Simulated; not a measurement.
# Rb3Ba: the cost of one run

Computed with an electronic-structure code (DFT PBEsol, scalar-relativistic, plane waves, PAW, unless a step's input says otherwise).

## 1. The system as given

Symmetry: Fm-3m, No. 225, cubic system. Conventional cell: a = 11.029 Å, b = 11.029 Å, c = 11.029 Å, α = 90.00°, β = 90.00°, γ = 90.00°.

Coordinates:

```cif
data_structure
_symmetry_space_group_name_H-M 'Fm-3m'
_symmetry_Int_Tables_number 225
_cell_length_a 11.0289
_cell_length_b 11.0289
_cell_length_c 11.0289
_cell_angle_alpha 90.000
_cell_angle_beta 90.000
_cell_angle_gamma 90.000
_cell_volume 1341.50
loop_
_atom_site_label
_atom_site_type_symbol
_atom_site_symmetry_multiplicity
_atom_site_Wyckoff_symbol
_atom_site_fract_x
_atom_site_fract_y
_atom_site_fract_z
_atom_site_occupancy
Rb1 Rb 8 c 0.25000 0.75000 0.75000 1
Rb2 Rb 4 b 0.50000 0.00000 0.00000 1
Ba1 Ba 4 a 0.00000 0.00000 0.00000 1
```

The structure comes from the Materials Project (structure only).

## 2. A distortion that keeps the symmetry

The change: strain xx, yy, zz, yz, xz, xy = +0.7, +0.7, +0.7, +0.0, +0.0, +0.0 %.

The input, input.yaml:

```yaml
crystal:
  lattice:
    - [0.0, 5.5514869696, 5.5514869696]
    - [5.5514869696, 0.0, 5.5514869696]
    - [5.5514869696, 5.5514869696, 0.0]
  atoms:
    - { symbol: Rb, position: [0.25, 0.25, 0.25] }
    - { symbol: Rb, position: [0.75, 0.75, 0.75] }
    - { symbol: Rb, position: [0.5, 0.5, 0.5] }
    - { symbol: Ba, position: [0.0, 0.0, 0.0] }
basis:
  ecutwfc: 420
kpoints:
  mp_grid: { grid: [8, 8, 8] }
hamiltonian:
  xc: pbesol
scf:
  occupations: { method: gaussian, width: 0.1 }
output:
  forces: true
  stress: true
  eigenvalues: true
```

Q: Estimate wall time and peak memory on 1 thread of an x86-64 CPU, shared host.

About 7.1 s, with a peak of 0.61 GiB.
